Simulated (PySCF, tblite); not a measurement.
# C6H6FN: changes of charge, electronic excitations, EPR parameters, part 3 of 3

tblite 0.8.0 and PySCF 2.14.0. Atoms count from 0. The steps go on from the part before.

## Step 19: Spectra of the species

What the job is given:

```
{"job": {"kind": "rx", "dirs": [1], "geom": {"xc": "PBE0", "basis": "def2-SVP", "d3": "d3bj", "grid": 1}, "hess": 1, "level": {"xc": "wB97X", "basis": "ma-def2-TZVP", "d3": "d3bj", "solvents": ["acetonitrile"]}, "spectra": true}, "charge": 0, "multiplicity": 1}
N      2.294896    -0.272748    -0.331318
C      0.933605    -0.110572    -0.137595
C      0.353575     1.168921    -0.116228
C     -1.020370     1.332577     0.028321
C     -1.833763     0.214235     0.152915
F     -3.154399     0.368851     0.294730
C     -1.290421    -1.063353     0.134060
C      0.083969    -1.222376    -0.010775
H      2.872512     0.519744    -0.083020
H      2.683793    -1.149572    -0.009914
H      0.991858     2.050537    -0.218058
H     -1.471045     2.326651     0.046927
H     -1.950546    -1.926963     0.234357
H      0.509299    -2.229226    -0.029702
```

The program printed:

```text
uv Nc1ccc(F)cc1 +0: TDDFT CAM-B3LYP/def2-SVPD, vertical, gas phase, core orbitals frozen in the response
epr N[C]1C=CC(=[F+])C=C1 +1: UKS B3LYP, pcH-1 on C F H N, non-relativistic, mean-field spin-orbit, GIAO
```

It took 83 s on 1 thread of Arm Neoverse V1, shared host; peak memory 1 GiB.

This step only lists the spectra that were run on the species above.

## Step 20: Single point (C₆H₆FN+ (doublet)): wB97X-D3(BJ)/def2-SVP

Geometry: PBE0-D3(BJ)/def2-SVP, that of another charge or spin state.

The job, as its differences from that of step 19:

```diff
@@ -1,2 +1,2 @@
-{"job": {"kind": "rx", "dirs": [1], "geom": {"xc": "PBE0", "basis": "def2-SVP", "d3": "d3bj", "grid": 1}, "hess": 1, "level": {"xc": "wB97X", "basis": "ma-def2-TZVP", "d3": "d3bj", "solvents": ["acetonitrile"]}, "spectra": true}, "charge": 0, "multiplicity": 1}
+{"job": {"kind": "sp", "xc": "wB97X", "basis": "def2-SVP", "d3": "d3bj", "grid": 2}, "charge": 1, "multiplicity": 2}
 N      2.294896    -0.272748    -0.331318
```

The program printed:

```text
coarse grid: 12384 points
cycle   1  E = -386.2648780618  dE =  2.057e+00  |g| = 4.331e-01  |ddm| = 3.223e+00
cycle   2  E = -386.2942958477  dE = -2.942e-02  |g| = 4.349e-01  |ddm| = 8.631e-01
cycle   3  E = -386.3591475713  dE = -6.485e-02  |g| = 6.080e-02  |ddm| = 4.288e-01
cycle   4  E = -386.3607071275  dE = -1.560e-03  |g| = 2.269e-02  |ddm| = 9.611e-02
cycle   5  E = -386.3610849282  dE = -3.778e-04  |g| = 7.604e-03  |ddm| = 4.241e-02
cycle   6  E = -386.3611827728  dE = -9.784e-05  |g| = 4.300e-03  |ddm| = 1.505e-02
cycle   7  E = -386.3612370104  dE = -5.424e-05  |g| = 2.645e-03  |ddm| = 1.229e-02
cycle   8  E = -386.3612643153  dE = -2.730e-05  |g| = 1.645e-03  |ddm| = 9.526e-03
cycle   9  E = -386.3612750191  dE = -1.070e-05  |g| = 7.995e-04  |ddm| = 7.042e-03
cycle  10  E = -386.3612780937  dE = -3.075e-06  |g| = 3.916e-04  |ddm| = 3.882e-03
final grid: 122080 points
cycle  11  E = -386.4045222163  dE = -1.994e-05  |g| = 2.111e-03  |ddm| = 1.944e-02
cycle  12  E = -386.4045231062  dE = -8.899e-07  |g| = 1.864e-03  |ddm| = 4.205e-03
cycle  13  E = -386.4045242423  dE = -1.136e-06  |g| = 3.322e-04  |ddm| = 1.614e-03
cycle  14  E = -386.4045243812  dE = -1.390e-07  |g| = 1.849e-04  |ddm| = 5.166e-04
cycle  15  E = -386.4045244775  dE = -9.622e-08  |g| = 1.134e-04  |ddm| = 4.704e-04
cycle  16  E = -386.4045245626  dE = -8.515e-08  |g| = 6.014e-05  |ddm| = 7.125e-04
cycle  17  E = -386.4045245751  dE = -1.249e-08  |g| = 2.520e-05  |ddm| = 2.607e-04
cycle  18  E = -386.4045245772  dE = -2.109e-09  |g| = 8.490e-06  |ddm| = 1.274e-04
converged SCF energy = -386.4045245772
```

Wall time 16 s (1 thread of Arm Neoverse V1, shared host); peak memory 0.93 GiB.

Energy -386.404525 Eh. This run belongs to a set with a faulty input, which the set's summary names.

## Step 21: Single point (C6H6FN): wB97X-D3(BJ)/def2-SVP

Geometry: PBE0-D3(BJ)/def2-SVP, that of another charge or spin state.

What the job is given:

```
{"job": {"kind": "sp", "xc": "wB97X", "basis": "def2-SVP", "d3": "d3bj", "grid": 2}, "charge": 0, "multiplicity": 1}
N      2.227173    -0.283221    -0.294175
C      0.919631    -0.116648    -0.124060
C      0.360123     1.203008    -0.095660
C     -0.987553     1.370941     0.077912
C     -1.805170     0.230055     0.226407
F     -3.082280     0.393221     0.391048
C     -1.283418    -1.081149     0.204759
C      0.063425    -1.256014     0.031338
H      2.853030     0.509707    -0.407083
H      2.645944    -1.209064    -0.318693
H      1.014940     2.069525    -0.213329
H     -1.447732     2.360639     0.105040
H     -1.964416    -1.925864     0.325988
H      0.492905    -2.260283     0.009313
```

The program printed:

```text
coarse grid: 12384 points
cycle   1  E = -386.5808890416  dE =  1.805e+00  |g| = 5.206e-01  |ddm| = 4.533e+00
cycle   2  E = -386.6101235081  dE = -2.923e-02  |g| = 4.399e-01  |ddm| = 1.016e+00
cycle   3  E = -386.6409350814  dE = -3.081e-02  |g| = 5.785e-02  |ddm| = 4.072e-01
cycle   4  E = -386.6416121195  dE = -6.770e-04  |g| = 2.071e-02  |ddm| = 9.094e-02
cycle   5  E = -386.6417137757  dE = -1.017e-04  |g| = 5.420e-03  |ddm| = 3.416e-02
cycle   6  E = -386.6417210688  dE = -7.293e-06  |g| = 1.185e-03  |ddm| = 7.562e-03
final grid: 122080 points
cycle   7  E = -386.6846670814  dE = -1.995e-05  |g| = 3.315e-03  |ddm| = 2.457e-02
cycle   8  E = -386.6846678905  dE = -8.092e-07  |g| = 2.891e-03  |ddm| = 6.230e-03
cycle   9  E = -386.6846691819  dE = -1.291e-06  |g| = 2.867e-04  |ddm| = 2.407e-03
cycle  10  E = -386.6846692051  dE = -2.313e-08  |g| = 1.408e-04  |ddm| = 5.211e-04
cycle  11  E = -386.6846692110  dE = -5.933e-09  |g| = 2.427e-05  |ddm| = 2.194e-04
converged SCF energy = -386.6846692110
```

Run time: 6 s. Hardware: 1 thread of Arm Neoverse V1, shared host; peak memory 0.93 GiB.

Energy -386.684669 Eh. This run belongs to a set with a faulty input, which the set's summary names.

## Step 22: Single point (C₆H₆FN+ (doublet), N[C]1C=CC(=[F+])C=C1): wB97X-D3(BJ)/def2-SVP

Geometry: PBE0-D3(BJ)/def2-SVP.

The job, as its differences from that of step 21:

```diff
@@ -1,2 +1,2 @@
-{"job": {"kind": "sp", "xc": "wB97X", "basis": "def2-SVP", "d3": "d3bj", "grid": 2}, "charge": 0, "multiplicity": 1}
+{"job": {"kind": "sp", "xc": "wB97X", "basis": "def2-SVP", "d3": "d3bj", "grid": 2}, "charge": 1, "multiplicity": 2}
 N      2.227173    -0.283221    -0.294175
```

The program printed:

```text
final grid: 122080 points
cycle   1  E = -386.4074144517  dE = -1.951e-02  |g| = 1.420e-01  |ddm| = 4.257e-01
cycle   2  E = -386.4123375733  dE = -4.923e-03  |g| = 1.067e-01  |ddm| = 2.309e-01
cycle   3  E = -386.4175469170  dE = -5.209e-03  |g| = 1.686e-02  |ddm| = 1.006e-01
cycle   4  E = -386.4177690948  dE = -2.222e-04  |g| = 7.228e-03  |ddm| = 2.013e-02
cycle   5  E = -386.4179246238  dE = -1.555e-04  |g| = 3.421e-03  |ddm| = 2.323e-02
cycle   6  E = -386.4179613609  dE = -3.674e-05  |g| = 2.170e-03  |ddm| = 9.977e-03
cycle   7  E = -386.4179816372  dE = -2.028e-05  |g| = 9.358e-04  |ddm| = 1.013e-02
cycle   8  E = -386.4179858927  dE = -4.256e-06  |g| = 5.428e-04  |ddm| = 4.874e-03
cycle   9  E = -386.4179866316  dE = -7.389e-07  |g| = 2.273e-04  |ddm| = 1.876e-03
cycle  10  E = -386.4179868016  dE = -1.700e-07  |g| = 8.370e-05  |ddm| = 9.380e-04
cycle  11  E = -386.4179868242  dE = -2.259e-08  |g| = 4.060e-05  |ddm| = 3.173e-04
cycle  12  E = -386.4179868271  dE = -2.958e-09  |g| = 2.126e-05  |ddm| = 9.033e-05
converged SCF energy = -386.4179868271
```

It took 14 s on 1 thread of Arm Neoverse V1, shared host; peak memory 0.93 GiB.

Energy -386.417987 Eh. This run belongs to a set with a faulty input, which the set's summary names.

## Step 23: Changes of charge: wB97X-D3(BJ)/ma-def2-TZVP

This step combines the energies above: geometries from PBE0-D3(BJ)/def2-SVP, zero-point and thermal terms from PBE0-D3(BJ)/def2-SVP.

What the job is given:

```
{"job": {"kind": "rx", "dirs": [1], "geom": {"xc": "PBE0", "basis": "def2-SVP", "d3": "d3bj", "grid": 1}, "hess": 1, "level": {"xc": "wB97X", "basis": "ma-def2-TZVP", "d3": "d3bj", "basis_products": "def2-SVP"}}, "charge": 0, "multiplicity": 1}
N      2.294896    -0.272748    -0.331318
C      0.933605    -0.110572    -0.137595
C      0.353575     1.168921    -0.116228
C     -1.020370     1.332577     0.028321
C     -1.833763     0.214235     0.152915
F     -3.154399     0.368851     0.294730
C     -1.290421    -1.063353     0.134060
C      0.083969    -1.222376    -0.010775
H      2.872512     0.519744    -0.083020
H      2.683793    -1.149572    -0.009914
H      0.991858     2.050537    -0.218058
H     -1.471045     2.326651     0.046927
H     -1.950546    -1.926963     0.234357
H      0.509299    -2.229226    -0.029702
```

Output (the driver's rows laid out field by field):

```text
ionisation and electron attachment, wB97X-D3(BJ)/ma-def2-TZVP // PBE0-D3(BJ)/def2-SVP

row 1
  change                  oxidation
  charge                  1
  multiplicity            2
  vertical_ev             19.6174
  vertical_s2             0.78
  formula                 C6H6FN
  smiles                  N[C]1C=CC(=[F+])C=C1
  kept                    yes
  pieces                  1
  point_group             C2v
  adiabatic_electronic_ev 19.2511
  adiabatic_ev            19.2733
  free_energy_ev          19.2752
  s2                      0.782
  bonds_moved             0 1 1.385 1.329; 4 5 1.337 1.298; 1 2 1.405 1.434; 1 7 1.405 1.434
  spin_on                 0 N 0.337; 4 C 0.322; 7 C 0.18; 2 C 0.179
  charge_moved            0 N 0.231; 4 C 0.119; 5 F 0.112
  vertical_back_ev        7.2568
  relaxation_parent_ev    11.9943
  relaxation_ion_ev       0.3663
  reorganisation_ev       12.3606
```

Wall time 62 s (1 thread of Arm Neoverse V1, shared host); peak memory 0.93 GiB.

**Diagnosis.** The input is at fault (the products take a smaller basis than the parent), so its values are no properties of the molecule.

## Step 24: Results

The summary covers parts 1 to 3.

```
                                     quantity                                value
    strongest single infrared mode (GFN2-xTB)                 534 cm⁻¹, 355 km/mol
                 zero-point energy (GFN2-xTB)                        66.1 kcal/mol
                                  point group                                   Cs
         rotational constants (main isotopes)                 5.62, 1.45, 1.15 GHz
        surface potential, least and greatest                   -1.04 V and 2.02 V
ionisation energy (wB97X-D3(BJ)/ma-def2-TZVP)  vertical 7.92 eV, adiabatic 7.61 eV
         lowest singlet (CAM-B3LYP/def2-SVPD)          4.68 eV (265 nm), f = 0.051
     brightest single state of those computed          state 3, 5.74 eV, f = 0.087
                                         runs   0 failed, 1 ended on unsound input
```

What this shows: No mode is imaginary among the 36: a minimum at this level. The strongest single mode, at 534 cm⁻¹, is carried by H8, H9, N0. GFN2-xTB is a fitted tight-binding method: band positions and strengths are rough. Its intensities can rank the bands wrongly. Relaxing lowered the energy by 0.039 eV in 5 steps; the close pair that moved most is C4–F5, from 1.355 to 1.337 Å (PBE0/def2-SVP). At wB97X-D3(BJ)/ma-def2-TZVP, relaxation with the zero-point term after oxidation moves the energy taken up from 7.92 eV (vertical) to 7.61 eV (adiabatic, with zero-point energy). The lowest singlet, at 4.68 eV, is HOMO→LUMO 0.91 and is bright; of the 6 states computed, the strongest absorption comes from state 3 at 5.74 eV.
